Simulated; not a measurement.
# H5Pt: one candidate of a structure search, part 2 of 3

The task: take a trial cell of H5Pt to zero force and stress.

DFT PBE, scalar-relativistic, plane waves, PAW. The steps go on from the part before.

### 4 Full relaxation

The end of the coarse run is made exact in the group found at a tolerance of 0.06 Å and reduced to its primitive cell.

The input, input.yaml:

```yaml
crystal:
  lattice:
    - [3.4430837008, 0.0, 0.0]
    - [-1.7215418504, 2.9817979523, 0.0]
    - [0.0, 0.0, 5.5875657945]
  atoms:
    - { symbol: H, position: [0.5, 0.0, 0.0] }
    - { symbol: H, position: [0.0, 0.5, 0.0] }
    - { symbol: H, position: [0.5, 0.5, 0.0] }
    - { symbol: H, position: [0.3333333333, 0.6666666667, 0.5] }
    - { symbol: H, position: [0.6666666667, 0.3333333333, 0.5] }
    - { symbol: Pt, position: [0.0, 0.0, 0.0] }
basis:
  ecutwfc: 420
kpoints:
  mp_grid: { grid: [12, 12, 8] }
hamiltonian:
  xc: pbe
scf:
  occupations: { method: gaussian, width: 0.1 }
output:
  forces: true
  stress: true
  eigenvalues: true
  write_density: true
  write_potential: true
  elf: true
  volumetric_format: npy
relax:
  adjacent_minimum: "off"
  f_tol: 0.01
  max_steps: 80
  cell: { stress_tol: 0.05 }
```

On the command line:

```bash
> dft run input.yaml --threads 1 --pin off --max-ram 2048MiB --backend cpu --events-out ev --progress --plain --runs-dir out
```

The log of the run:

```text
Warning: RAYON_NUM_THREADS=1 ignored (pool sized by the plan → 1); use --threads N
Engine: dft, aarch64-unknown-linux-gnu
Pseudopotentials: kind: paw
Pseudopotential: H, paw, valence charge 1, recommended cutoff 420 eV (normal), H.paw
Pseudopotential: Pt, paw, valence charge 18, recommended cutoff 420 eV (normal), Pt.paw
Functional definition: PBE
  parameter kappa = 0.804
  parameter beta = 0.06672455060314922
  exchange = pbe_x(kappa = kappa, mu = beta*pi^2/3)
  correlation = pbe_c(beta = beta)
Crystal: 6 atoms, lattice volume = 57.365 Å³
Basis set: ecut = 420 eV, 1099 PW (Γ), exchange–correlation on 48×48×80 points (8 copies of the dense FFT grid, shifted against one another)
Bands: 18, of which v1, the nominal top of the filled ones, is band 12 counted from 1 (11 counted from 0)
Symmetry: 24 space group operations
Space group: P6/mmm (ITA 191), of the structure as read, at distance tolerance 3.9e-5 Å
k-points: 95 of 1152
Non-local potential: H, projectors of the file, l = 0: 2, l = 1: 1
Non-local potential: Pt, projectors of the file, l = 0: 3, l = 1: 2, l = 2: 2, l = 3: 1
PAW form: soft (Blöchl's): semilocal exchange-correlation on the pseudo side does not see the compensation charge
PAW one-centre angular grid: H, 110 points (default); XC on 64 Gauss nodes
PAW one-centre angular grid: Pt, 590 points (default); XC on 64 Gauss nodes
Initial density: superposition of atomic densities (neutral atoms: chi_scale 0, normalization atom), corrected by the library's trained network
Initial wavefunctions: pseudopotential atomic-orbital guess
Functional: x = pbe(κ = 0.804, μ = 0.2195149727645171), c = pbe(β = 0.06672455060314922)
SCF iter   1: F=—  HF=-12596.726681 eV  |F-HF|=—  |Δ(HF+E_count)|=         —  Δρ=2.13e-2  dr2=6.07e-1  ethr=1.77e-3  ⟨swp⟩=5.5  Hψ=8303  notcnv=0  defer=2
preconditioner: auto → LDOS  [metal: Δε(μ)=0.033 eV  Ē_g=10.336 eV  σ=0.100 eV  W_gap=0.18  n_scr=10 (ndim 8)  ℏωp=19.0 eV  f_vac=0.021  D(μ)=0.91/eV (n_scr^D=2)  β→1.0]
SCF iter   2: F=—  HF=-12596.644772 eV  |F-HF|=—  |Δ(HF+E_count)|=   8.19e-2  Δρ=1.12e-2  dr2=7.91e-2  ethr=1.77e-3  ⟨swp⟩=2.4  Hψ=3375  notcnv=0  defer=175
SCF iter   3: F=—  HF=-12596.627688 eV  |F-HF|=—  |Δ(HF+E_count)|=   1.71e-2  Δρ=3.89e-3  dr2=9.76e-3  ethr=3.44e-4  ⟨swp⟩=2.4  Hψ=3240  notcnv=0  defer=172
SCF iter   4: F=—  HF=-12596.625589 eV  |F-HF|=—  |Δ(HF+E_count)|=   2.10e-3  Δρ=6.26e-4  dr2=2.60e-4  ethr=4.24e-5  ⟨swp⟩=2.4  Hψ=2635  notcnv=0  defer=171
SCF iter   5: F=—  HF=-12596.625560 eV  |F-HF|=—  |Δ(HF+E_count)|=   2.89e-5  Δρ=1.17e-4  dr2=1.18e-5  ethr=1.13e-6  ⟨swp⟩=2.3  Hψ=2390  notcnv=0  defer=171
SCF iter   6: F=—  HF=-12596.625558 eV  |F-HF|=—  |Δ(HF+E_count)|=   1.71e-6  Δρ=2.66e-5  dr2=4.36e-7  ethr=5.11e-8  ⟨swp⟩=1.2  Hψ=1632  notcnv=0  defer=171
SCF iter   7: F=-12596.625558 eV  HF=-12596.625558 eV  |F-HF|=6.00e-11  |Δ(HF+E_count)|=   1.04e-8  Δρ=3.46e-6  dr2=5.28e-9  ethr=4.35e-10  ⟨swp⟩=12.0  Hψ=10937  notcnv=0
SCF 1 converged in 7 iterations: F = -12596.625558 eV  dr2 = 5.28e-9
relax step   1: F+E_penalty+E_count = -12596.62555800 eV  Δ(F+E_penalty+E_count) = +0.000e0 eV  max|allowed force component| = 2.217e-18 eV/Å  Δτ_max = 0.0000 Å  P = +0.398 GPa  Ω = 57.365 Å³  (7 SCF iters, dr2 threshold 1.00e-7 eV, accepted)
Crystal: 6 atoms, lattice volume = 58.280 Å³
Basis set: ecut = 420 eV, 1123 PW (Γ), exchange–correlation on 48×48×80 points (8 copies of the dense FFT grid, shifted against one another)
Initial density: handed on by an earlier stage of this run
Initial wavefunctions: those handed on with the density
iter 1 solved again at ethr=5.38e-6 eV; its pass at ethr=3.10e-3 eV (dr2=1.24e-3 eV) is discarded
SCF iter   1: F=—  HF=-12596.627168 eV  |F-HF|=—  |Δ(HF+E_count)|=         —  Δρ=1.39e-3  dr2=1.44e-3  ethr=5.38e-6  ⟨swp⟩=1.7  Hψ=9776  notcnv=0
preconditioner: auto → LDOS  [metal: Δε(μ)=0.027 eV  Ē_g=10.482 eV  σ=0.100 eV  W_gap=0.15  n_scr=10 (ndim 8)  ℏωp=18.8 eV  f_vac=0.015  D(μ)=1.33/eV (n_scr^D=2)  β→1.0]
SCF iter   2: F=—  HF=-12596.626960 eV  |F-HF|=—  |Δ(HF+E_count)|=   2.08e-4  Δρ=8.04e-4  dr2=3.44e-4  ethr=5.38e-6  ⟨swp⟩=2.0  Hψ=2408  notcnv=0
SCF iter   3: F=—  HF=-12596.626888 eV  |F-HF|=—  |Δ(HF+E_count)|=   7.28e-5  Δρ=1.97e-4  dr2=3.11e-5  ethr=1.50e-6  ⟨swp⟩=2.5  Hψ=2684  notcnv=0
SCF iter   4: F=—  HF=-12596.626882 eV  |F-HF|=—  |Δ(HF+E_count)|=   5.26e-6  Δρ=4.16e-5  dr2=1.71e-6  ethr=1.35e-7  ⟨swp⟩=1.8  Hψ=2247  notcnv=0
SCF iter   5: F=-12596.626882 eV  HF=-12596.626882 eV  |F-HF|=1.55e-8  |Δ(HF+E_count)|=   2.36e-7  Δρ=4.48e-6  dr2=2.15e-8  ethr=2.61e-9  ⟨swp⟩=9.0  Hψ=10860  notcnv=0
SCF 2 converged in 5 iterations: F = -12596.626882 eV  dr2 = 2.15e-8
relax step   2: F+E_penalty+E_count = -12596.62688208 eV  Δ(F+E_penalty+E_count) = -1.324e-3 eV  max|allowed force component| = 6.469e-18 eV/Å  Δτ_max = 0.0000 Å  P = +0.070 GPa  Ω = 58.280 Å³  energy of the carried Pulay correction = -9.949e-4 eV  (5 SCF iters, dr2 threshold 6.00e-7 eV, accepted)
Crystal: 6 atoms, lattice volume = 59.595 Å³
Basis set: ecut = 420 eV, 1135 PW (Γ), exchange–correlation on 48×48×80 points (8 copies of the dense FFT grid, shifted against one another)
iter 1 solved again at ethr=1.34e-5 eV; its pass at ethr=3.10e-3 eV (dr2=3.08e-3 eV) is discarded
SCF iter   1: F=—  HF=-12596.627729 eV  |F-HF|=—  |Δ(HF+E_count)|=         —  Δρ=1.99e-3  dr2=3.15e-3  ethr=1.34e-5  ⟨swp⟩=1.2  Hψ=10871  notcnv=0
preconditioner: auto → LDOS  [metal: Δε(μ)=0.035 eV  Ē_g=10.435 eV  σ=0.100 eV  W_gap=0.19  n_scr=10 (ndim 8)  ℏωp=18.6 eV  f_vac=0.017  D(μ)=1.43/eV (n_scr^D=2)  β→1.0]
SCF iter   2: F=—  HF=-12596.627275 eV  |F-HF|=—  |Δ(HF+E_count)|=   4.54e-4  Δρ=1.16e-3  dr2=6.94e-4  ethr=1.34e-5  ⟨swp⟩=2.1  Hψ=2424  notcnv=0
SCF iter   3: F=—  HF=-12596.627152 eV  |F-HF|=—  |Δ(HF+E_count)|=   1.22e-4  Δρ=2.84e-4  dr2=7.43e-5  ethr=3.02e-6  ⟨swp⟩=2.4  Hψ=2712  notcnv=0
SCF iter   4: F=—  HF=-12596.627137 eV  |F-HF|=—  |Δ(HF+E_count)|=   1.53e-5  Δρ=6.29e-5  dr2=4.15e-6  ethr=3.23e-7  ⟨swp⟩=1.3  Hψ=1881  notcnv=0
SCF iter   5: F=-12596.627137 eV  HF=-12596.627137 eV  |F-HF|=2.97e-8  |Δ(HF+E_count)|=   4.91e-7  Δρ=6.31e-6  dr2=4.62e-8  ethr=1.38e-9  ⟨swp⟩=6.7  Hψ=9524  notcnv=0
SCF 3 converged in 5 iterations: F = -12596.627137 eV  dr2 = 4.62e-8
relax step   3: F+E_penalty+E_count = -12596.62713660 eV  Δ(F+E_penalty+E_count) = -2.545e-4 eV  max|allowed force component| = 7.716e-18 eV/Å  Δτ_max = 0.0000 Å  P = -0.028 GPa  Ω = 59.595 Å³  energy of the carried Pulay correction = -2.399e-3 eV  (5 SCF iters, dr2 threshold 3.17e-7 eV, accepted)
Crystal: 6 atoms, lattice volume = 59.795 Å³
iter 1 solved again at ethr=4.16e-7 eV; its pass at ethr=3.10e-3 eV (dr2=9.57e-5 eV) is discarded
SCF iter   1: F=—  HF=-12596.626987 eV  |F-HF|=—  |Δ(HF+E_count)|=         —  Δρ=3.12e-4  dr2=7.86e-5  ethr=4.16e-7  ⟨swp⟩=2.4  Hψ=9436  notcnv=0
preconditioner: auto → LDOS  [metal: Δε(μ)=0.027 eV  Ē_g=10.416 eV  σ=0.100 eV  W_gap=0.15  n_scr=10 (ndim 8)  ℏωp=18.6 eV  f_vac=0.018  D(μ)=1.42/eV (n_scr^D=2)  β→1.0]
SCF iter   2: F=—  HF=-12596.626976 eV  |F-HF|=—  |Δ(HF+E_count)|=   1.06e-5  Δρ=1.86e-4  dr2=1.83e-5  ethr=3.42e-7  ⟨swp⟩=2.1  Hψ=2432  notcnv=0
SCF iter   3: F=—  HF=-12596.626973 eV  |F-HF|=—  |Δ(HF+E_count)|=   3.23e-6  Δρ=4.34e-5  dr2=1.93e-6  ethr=7.94e-8  ⟨swp⟩=2.4  Hψ=2681  notcnv=0
SCF iter   4: F=—  HF=-12596.626970 eV  |F-HF|=—  |Δ(HF+E_count)|=   2.81e-6  Δρ=9.30e-6  dr2=9.86e-8  ethr=8.38e-9  ⟨swp⟩=1.2  Hψ=1835  notcnv=0
SCF iter   5: F=-12596.626970 eV  HF=-12596.626970 eV  |F-HF|=7.60e-10  |Δ(HF+E_count)|=   1.08e-8  Δρ=1.05e-6  dr2=1.25e-9  ethr=5.09e-11  ⟨swp⟩=6.9  Hψ=7801  notcnv=0
SCF 4 converged in 5 iterations: F = -12596.626970 eV  dr2 = 1.25e-9
relax step   4: F+E_penalty+E_count = -12596.62697023 eV  Δ(F+E_penalty+E_count) = +1.664e-4 eV  max|allowed force component| = 1.446e-17 eV/Å  Δτ_max = 0.0000 Å  P = -0.003 GPa  Ω = 59.795 Å³  energy of the carried Pulay correction = -2.610e-3 eV  (5 SCF iters, dr2 threshold 1.17e-8 eV, accepted)
Initial wavefunctions: pseudopotential atomic-orbital guess (no wavefunctions were taken with the density)
iter 1 solved again at ethr=4.02e-7 eV; its pass at ethr=3.10e-3 eV (dr2=9.25e-5 eV) is discarded
SCF iter   1: F=—  HF=-12596.629230 eV  |F-HF|=—  |Δ(HF+E_count)|=         —  Δρ=2.65e-4  dr2=2.28e-6  ethr=4.02e-7  ⟨swp⟩=3.0  Hψ=12402  notcnv=0
preconditioner: auto → LDOS  [metal: Δε(μ)=0.015 eV  Ē_g=10.405 eV  σ=0.100 eV  W_gap=0.08  n_scr=10 (ndim 8)  ℏωp=18.6 eV  f_vac=0.018  D(μ)=1.42/eV (n_scr^D=2)  β→1.0]
SCF iter   2: F=—  HF=-12596.630082 eV  |F-HF|=—  |Δ(HF+E_count)|=   8.53e-4  Δρ=9.20e-6  dr2=2.56e-8  ethr=9.93e-9  ⟨swp⟩=2.0  Hψ=2441  notcnv=0
SCF iter   3: F=—  HF=-12596.630082 eV  |F-HF|=—  |Δ(HF+E_count)|=   1.27e-7  Δρ=1.84e-6  dr2=1.77e-9  ethr=1.11e-10  ⟨swp⟩=2.0  Hψ=2448  notcnv=0
SCF iter   4: F=—  HF=-12596.630082 eV  |F-HF|=—  |Δ(HF+E_count)|=   1.92e-9  Δρ=7.12e-7  dr2=2.04e-10  ethr=7.71e-12  ⟨swp⟩=2.7  Hψ=2551  notcnv=0
SCF iter   5: F=—  HF=-12596.630082 eV  |F-HF|=—  |Δ(HF+E_count)|=   1.03e-9  Δρ=4.72e-7  dr2=6.64e-11  ethr=1.00e-12  ⟨swp⟩=6.1  Hψ=6561  notcnv=0
SCF iter   6: F=-12596.630082 eV  HF=-12596.630082 eV  |F-HF|=2.47e-10  |Δ(HF+E_count)|=  8.37e-10  Δρ=1.87e-7  dr2=5.86e-12  ethr=1.00e-12  ⟨swp⟩=5.1  Hψ=6155  notcnv=0
SCF 5 converged in 6 iterations: F = -12596.630082 eV  dr2 = 5.86e-12
relax step   5: F+E_penalty+E_count = -12596.63008227 eV  Δ(F+E_penalty+E_count) = -3.112e-3 eV  max|allowed force component| = 1.388e-17 eV/Å  Δτ_max = 0.0000 Å  P = +0.030 GPa  Ω = 59.795 Å³  stress off target by 8.27e-2 GPa  SCF on the basis re-selected at this cell (its energy is not comparable with the rows above)  (6 SCF iters)
basis re-selected at this cell: Δ(F+E_penalty+E_count) = -3.112e-3 eV, ΔP = +0.033 GPa vs the last step (what re-selecting the basis moved, of the pressure what is left beyond the Pulay correction that the steps carried, after the strain that the cell walked since its last selection, with what the two solves' SCF thresholds leave and, on support functions, any second-order correction that the steps lacked; it is no measure of the basis error at this ecutwfc). This SCF's stress stands 8.27e-2 GPa from its target on what of the cell is left free (relax.cell.stress_tol is 5.00e-2 GPa) and its largest allowed force component is 1.39e-17 eV/Å (relax.f_tol is 1.00e-2 eV/Å): not within both, so this SCF does not close the relaxation
Crystal: 6 atoms, lattice volume = 60.173 Å³
Basis set: ecut = 420 eV, 1147 PW (Γ), exchange–correlation on 48×48×80 points (8 copies of the dense FFT grid, shifted against one another)
iter 1 solved again at ethr=1.13e-6 eV; its pass at ethr=3.10e-3 eV (dr2=2.61e-4 eV) is discarded
SCF iter   1: F=—  HF=-12596.629860 eV  |F-HF|=—  |Δ(HF+E_count)|=         —  Δρ=5.60e-4  dr2=2.58e-4  ethr=1.13e-6  ⟨swp⟩=2.0  Hψ=10584  notcnv=0
preconditioner: auto → LDOS  [metal: Δε(μ)=0.014 eV  Ē_g=10.395 eV  σ=0.100 eV  W_gap=0.08  n_scr=10 (ndim 8)  ℏωp=18.5 eV  f_vac=0.018  D(μ)=1.46/eV (n_scr^D=2)  β→1.0]
SCF iter   2: F=—  HF=-12596.629826 eV  |F-HF|=—  |Δ(HF+E_count)|=   3.43e-5  Δρ=3.25e-4  dr2=5.49e-5  ethr=1.12e-6  ⟨swp⟩=2.1  Hψ=2393  notcnv=0
SCF iter   3: F=—  HF=-12596.629812 eV  |F-HF|=—  |Δ(HF+E_count)|=   1.33e-5  Δρ=8.37e-5  dr2=6.55e-6  ethr=2.39e-7  ⟨swp⟩=2.2  Hψ=2681  notcnv=0
SCF iter   4: F=—  HF=-12596.629808 eV  |F-HF|=—  |Δ(HF+E_count)|=   4.23e-6  Δρ=1.93e-5  dr2=3.93e-7  ethr=2.85e-8  ⟨swp⟩=1.1  Hψ=1784  notcnv=0
SCF iter   5: F=-12596.629808 eV  HF=-12596.629808 eV  |F-HF|=2.51e-9  |Δ(HF+E_count)|=   4.35e-8  Δρ=1.90e-6  dr2=4.08e-9  ethr=7.43e-11  ⟨swp⟩=6.0  Hψ=8992  notcnv=0
SCF 6 converged in 5 iterations: F = -12596.629808 eV  dr2 = 4.08e-9
relax step   6: F+E_penalty+E_count = -12596.62980804 eV  Δ(F+E_penalty+E_count) = +2.742e-4 eV  max|allowed force component| = 5.132e-18 eV/Å  Δτ_max = 0.0000 Å  P = +0.014 GPa  Ω = 60.173 Å³  energy of the carried Pulay correction = -3.899e-4 eV  (5 SCF iters, dr2 threshold 1.71e-8 eV, accepted)
Crystal: 6 atoms, lattice volume = 60.264 Å³
iter 1 solved again at ethr=6.72e-8 eV; its pass at ethr=3.10e-3 eV (dr2=1.55e-5 eV) is discarded
SCF iter   1: F=—  HF=-12596.629725 eV  |F-HF|=—  |Δ(HF+E_count)|=         —  Δρ=1.33e-4  dr2=1.48e-5  ethr=6.72e-8  ⟨swp⟩=2.4  Hψ=9424  notcnv=0
preconditioner: auto → LDOS  [metal: Δε(μ)=0.013 eV  Ē_g=10.387 eV  σ=0.100 eV  W_gap=0.08  n_scr=10 (ndim 8)  ℏωp=18.5 eV  f_vac=0.018  D(μ)=1.46/eV (n_scr^D=2)  β→1.0]
SCF iter   2: F=—  HF=-12596.629724 eV  |F-HF|=—  |Δ(HF+E_count)|=   1.01e-6  Δρ=7.57e-5  dr2=2.99e-6  ethr=6.45e-8  ⟨swp⟩=2.0  Hψ=2399  notcnv=0
SCF iter   3: F=—  HF=-12596.629717 eV  |F-HF|=—  |Δ(HF+E_count)|=   7.74e-6  Δρ=2.08e-5  dr2=3.90e-7  ethr=1.30e-8  ⟨swp⟩=2.1  Hψ=2655  notcnv=0
SCF iter   4: F=—  HF=-12596.629718 eV  |F-HF|=—  |Δ(HF+E_count)|=   1.29e-6  Δρ=5.08e-6  dr2=2.55e-8  ethr=1.69e-9  ⟨swp⟩=1.2  Hψ=1832  notcnv=0
SCF iter   5: F=—  HF=-12596.629718 eV  |F-HF|=—  |Δ(HF+E_count)|=   3.19e-9  Δρ=5.11e-7  dr2=3.11e-10  ethr=1.11e-10  ⟨swp⟩=2.3  Hψ=2185  notcnv=0
SCF iter   6: F=-12596.629718 eV  HF=-12596.629718 eV  |F-HF|=1.82e-12  |Δ(HF+E_count)|=  9.09e-12  Δρ=8.46e-8  dr2=4.00e-12  ethr=1.00e-12  ⟨swp⟩=5.4  Hψ=6232  notcnv=0
SCF 7 converged in 6 iterations: F = -12596.629718 eV  dr2 = 4.00e-12
relax step   7: F+E_penalty+E_count = -12596.62971795 eV  Δ(F+E_penalty+E_count) = +9.009e-5 eV  max|allowed force component| = 5.108e-18 eV/Å  Δτ_max = 0.0000 Å  P = +0.001 GPa  Ω = 60.264 Å³  energy of the carried Pulay correction = -4.845e-4 eV  (6 SCF iters, accepted)
iter 1 solved again at ethr=4.33e-7 eV; its pass at ethr=3.10e-3 eV (dr2=9.95e-5 eV) is discarded
SCF iter   1: F=—  HF=-12596.630075 eV  |F-HF|=—  |Δ(HF+E_count)|=         —  Δρ=9.75e-5  dr2=1.61e-7  ethr=4.33e-7  ⟨swp⟩=3.0  Hψ=12438  notcnv=0
preconditioner: auto → LDOS  [metal: Δε(μ)=0.014 eV  Ē_g=10.386 eV  σ=0.100 eV  W_gap=0.08  n_scr=10 (ndim 8)  ℏωp=18.5 eV  f_vac=0.018  D(μ)=1.46/eV (n_scr^D=2)  β→1.0]
SCF iter   2: F=—  HF=-12596.630234 eV  |F-HF|=—  |Δ(HF+E_count)|=   1.58e-4  Δρ=1.48e-6  dr2=8.06e-10  ethr=6.99e-10  ⟨swp⟩=2.0  Hψ=2450  notcnv=0
SCF iter   3: F=-12596.630234 eV  HF=-12596.630234 eV  |F-HF|=4.18e-11  |Δ(HF+E_count)|=   3.02e-9  Δρ=2.67e-7  dr2=2.98e-11  ethr=1.00e-12  ⟨swp⟩=7.4  Hψ=8879  notcnv=0
SCF 8 converged in 3 iterations: F = -12596.630234 eV  dr2 = 2.98e-11
relax step   8: F+E_penalty+E_count = -12596.63023377 eV  Δ(F+E_penalty+E_count) = -5.158e-4 eV  max|allowed force component| = 6.843e-18 eV/Å  Δτ_max = 0.0000 Å  P = +0.004 GPa  Ω = 60.264 Å³  stress off target by 9.74e-3 GPa  SCF on the basis re-selected at this cell (its energy is not comparable with the rows above)  (3 SCF iters)
basis re-selected at this cell: Δ(F+E_penalty+E_count) = -5.158e-4 eV, ΔP = +0.002 GPa vs the last step (what re-selecting the basis moved, of the pressure what is left beyond the Pulay correction that the steps carried, after the strain that the cell walked since its last selection, with what the two solves' SCF thresholds leave and, on support functions, any second-order correction that the steps lacked; it is no measure of the basis error at this ecutwfc). This SCF's stress stands 9.74e-3 GPa from its target on what of the cell is left free (relax.cell.stress_tol is 5.00e-2 GPa) and its largest allowed force component is 6.84e-18 eV/Å (relax.f_tol is 1.00e-2 eV/Å): within both
SCF converged after 3 iterations
Free energy (F): -12596.630234 eV
Harris-Foulkes:  -12596.630234 eV  (|F-HF|=4.18e-11)
Internal energy: -12596.622953 eV  (E = F + TS)
E sigma→0 (E₀):  -12596.626593 eV
Entropy (-TS):   -0.007281 eV (-1.213 meV/atom)
Fermi energy:    3.669695 eV
--- Per-component energies (eV) ---
  E_band       = -486.864794
  E_kinetic    = 699.994014
  E_local      = -3726.990834  (includes V_loc(G=0)·N_el)
  E_nonlocal   = 206.825811
  E_hartree    = 1491.011073
  E_xc         = -302.567492
  E_vxc        = -355.438234  (∫ρ·V_xc dr)
  E_paw        = -9457.093005  (= ΣΔE_a)
  E_vpaw       = -293.273321  (= ΣTr[D̂ρ^β])
  E_aug_tail   = -0.004438  (compensation charges beyond the density's cutoff)
  E_ewald      = -1507.798083
  E_smearing   = -0.007281  (= −TS)
  E_closure    = 0.000000  (closes the sum)
  Σ components = -12596.630234   (vs F -12596.630234, Δ=0.00e0)
--- Forces (eV/Å), atoms counted from 1 ---
  atom   1  H      0.00000000     0.00000000     0.00000000
  atom   2  H      0.00000000     0.00000000     0.00000000
  atom   3  H     -0.00000000    -0.00000000     0.00000000
  atom   4  H     -0.00000000    -0.00000000     0.00000000
  atom   5  H      0.00000000     0.00000000    -0.00000000
  atom   6  Pt     0.00000000     0.00000000     0.00000000
  max |Σ_I F_I| component: 1.73e-18 eV/Å
--- Stress (GPa, compression-positive) ---
        0.000422       0.000000      -0.000000
        0.000000       0.000422       0.000000
       -0.000000       0.000000       0.009740
  P = ⅓ Tr σ = 0.0035 GPa (0.035 kbar)
--- Band table (eV; the first three rows and the last of 95) ---
  k-point 0: bands = ["-94.5612", "-49.1846", "-49.1846", "-48.1099", "-7.9333", "-2.7637", "-2.7637", "-0.7277", "1.8074", "1.8074", "2.6253", "5.2105", "8.3082", "12.9901", "13.0712", "13.0712", "15.6290", "15.6290"]
  k-point 1: bands = ["-94.5612", "-49.1846", "-49.1846", "-48.1099", "-7.9314", "-2.7636", "-2.7636", "-0.7198", "1.8071", "1.8071", "2.4607", "5.5085", "8.3123", "12.9681", "13.0731", "13.0731", "14.6733", "15.6508"]
  k-point 2: bands = ["-94.5613", "-49.1846", "-49.1846", "-48.1099", "-7.9269", "-2.7637", "-2.7637", "-0.7001", "1.8064", "1.8064", "2.1434", "6.1998", "8.3216", "12.9153", "13.0769", "13.0769", "13.2607", "15.7046"]
  k-point 94: bands = ["-94.5601", "-49.2182", "-49.2182", "-48.1065", "-3.4940", "-3.4940", "-0.5647", "0.8649", "0.8649", "2.6596", "3.0514", "3.0514", "3.3462", "3.3462", "8.9075", "12.7036", "14.3484", "14.3484"]
--- Relaxed structure (6 steps of the walk, 6 accepted, 2 SCFs on fresh bases) ---
  F+E_penalty+E_count = -12596.63023377 eV   max|allowed force component| = 6.843e-18 eV/Å   (the final SCF, on the basis selected at the relaxed cell)
  cell:  # Å, volume = 60.2637 Å³
    - [3.4461913565593205, 1.1004033212729545e-32, 0.0]
    - [-1.7230956782796603, 2.984489261082728, -1.2755997305844008e-32]
    - [0.0, -2.390335474155808e-32, 5.859312753375378]
  atoms:
    - { symbol: H, position: [0.49999999999999994, -3.453746887583435e-35, -3.953324228711446e-82] }
    - { symbol: H, position: [2.7755575615628914e-17, 0.5, 0.0] }
    - { symbol: H, position: [0.5, 0.5, 0.0] }
    - { symbol: H, position: [0.33333333333333337, 0.6666666666666669, 0.49999999999999994] }
    - { symbol: H, position: [0.6666666666666667, 0.3333333333333333, 0.49999999999999994] }
    - { symbol: Pt, position: [-3.542115924787152e-34, -3.5883084546321766e-36, -2.0590230357872116e-84] }
```

Wall time 30 s (1 thread of Arm Neoverse V2, shared host); peak memory 0.37 GiB.

Relaxation path:

| step | energy from step 1 (eV/cell) | largest force component (eV/Å) | pressure (GPa) | volume (Å³) |
| --- | --- | --- | --- | --- |
| 1 | 0.0000 | 0.0000 | 0.40 | 57.37 |
| 2 | -0.0013 | 0.0000 | 0.07 | 58.28 |
| 3 | -0.0016 | 0.0000 | -0.03 | 59.59 |
| 4 | -0.0014 | 0.0000 | 0.00 | 59.79 |
| 5 | -0.0045 | 0.0000 | 0.03 | 59.79 |
| 6 | -0.0042 | 0.0000 | 0.01 | 60.17 |
| 7 | -0.0042 | 0.0000 | 0.00 | 60.26 |
| 8 | -0.0047 | 0.0000 | 0.00 | 60.26 |

Step 1 is the start. Steps 5, 8 each repeat the geometry before them on a plane-wave basis chosen anew, so the energy can jump there without any move.

|  | before | after | change |
| --- | --- | --- | --- |
| a (Å) | 3.443 | 3.446 | +0.1 % |
| b (Å) | 3.443 | 3.446 | +0.1 % |
| c (Å) | 5.588 | 5.859 | +4.9 % |
| volume (Å³/atom) | 9.56 | 10.04 | +5.1 % |
| shortest distance (Å) | 1.722 | 1.723 | +0.1 % |
| space group (0.01 Å) | P6/mmm | P6/mmm | same |

Forces and stress were held to the start's 24 operations: a distortion of lower symmetry was not tested.

Density in a lattice plane of the grid's cell (edges 3.45 and 3.45 Å, at 1.000 of the third edge), which holds H and Pt.

Ten even steps from '0' (0.20 e/Å³) to '9' (12.07 e/Å³):
```
986421000000000000135789
764310000000000001235678
532100000000000001234565
221000000000000001123333
100000000000000000112221
000000000000000000001100
000000000000000000000000
000000000000000000000000
000000000000000000000000
110000000001110000000001
000000000000000000000000
000000000000000000000000
000000000000000000000000
000110000000000000000000
112221100000000000000000
233332110000000000000012
556543210000000000000123
787653210000000000001346
998753100000000000012468
998642100001110000124689
```
Columns run along the first of these edges and rows up along the second, over one cell in 24 and 20 even steps from the bottom left corner. Atoms in the plane (fractional): H at (0.50, 1.00), H at (1.00, 0.50), H at (0.50, 0.50), Pt at (1.00, 1.00).

ELF in the same plane.

Ten even steps from '0' (0.17) to '9' (0.99):
```
666542225799997422345666
665421135899874212345666
543211135677642112345555
432111123443321112334444
222111111111121112223333
233332100001333322111222
466653100024666542111123
889863100257898753111246
999863112589999853212579
999742124799999742124799
997521235899998521136899
864211135789875200136898
432111124566642000135666
222211122333310000123333
233332221112111111111122
444443321112334432111123
555554321124677653111234
666654321247899853112456
666654322479999752224566
666653223689998632235666
```
Columns run along the first of these edges and rows up along the second, over one cell in 24 and 20 even steps from the bottom left corner. Atoms in the plane (fractional): H at (0.50, 1.00), H at (1.00, 0.50), H at (0.50, 0.50), Pt at (1.00, 1.00).

Both are smooth fields of the valence electrons: close to the nuclei they are not physical.

Maxima of ELF outside the ion cores: 1.00 at H.

(Part 2 of 3 ends here.)
